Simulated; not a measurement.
# BaHg: the cost of one run

Computed with an electronic-structure code (DFT r2SCAN, scalar-relativistic, plane waves, PAW, unless a step's input says otherwise).

1 further run of the same task is left out (set aside as unsound or not needed).

## 1. The structure to begin with

It takes space group Pm-3m (No. 221, cubic). The conventional cell has a = 4.241 Å, b = 4.241 Å, c = 4.241 Å, α = 90.00°, β = 90.00°, γ = 90.00°. Ba (site symmetry m-3m) has 8 Cd at 3.67 Å as nearest neighbours. Around Cd (site symmetry m-3m) lie 8 Ba at 3.67 Å.

Structure file:

```cif
data_structure
_symmetry_space_group_name_H-M 'P 1'
_symmetry_Int_Tables_number 1
_cell_length_a 4.2407
_cell_length_b 4.2407
_cell_length_c 4.2407
_cell_angle_alpha 90.000
_cell_angle_beta 90.000
_cell_angle_gamma 90.000
_cell_volume 76.26
loop_
_atom_site_label
_atom_site_type_symbol
_atom_site_fract_x
_atom_site_fract_y
_atom_site_fract_z
_atom_site_occupancy
Ba1 Ba 0.00000 0.00000 0.00000 1
Cd1 Cd 0.50000 0.50000 0.50000 1
```

It goes back to an entry of the Materials Project, which need not be the stable form.

It is the result of an earlier relaxation at this level (volume 38.13 Å³/atom; gap on the mesh: none (metal)).

## 2. Swap Cd → Hg

The start of BaHg: fractional positions of relaxed BaCd, cell scaled by 0.976, a guess from tabulated radii.

## 3. Quick check of gap, pressure and forces (BaHg)

input.yaml reads:

```yaml
crystal:
  lattice:
    - [4.1408990175, 0.0, 0.0]
    - [0.0, 4.1408990175, 0.0]
    - [0.0, 0.0, 4.1408990175]
  atoms:
    - { symbol: Ba, position: [0.0, 0.0, 0.0] }
    - { symbol: Hg, position: [0.5, 0.5, 0.5] }
basis:
  ecutwfc: 500
kpoints:
  mp_grid: { grid: [4, 4, 4] }
hamiltonian:
  xc: r2scan
scf:
  occupations: { method: gaussian, width: 0.1 }
output:
  forces: true
  stress: true
  eigenvalues: true
```

Q: Estimate wall time and peak memory on 1 thread of an Arm CPU, shared host.

About 4.3 s, with a peak of 0.44 GiB.
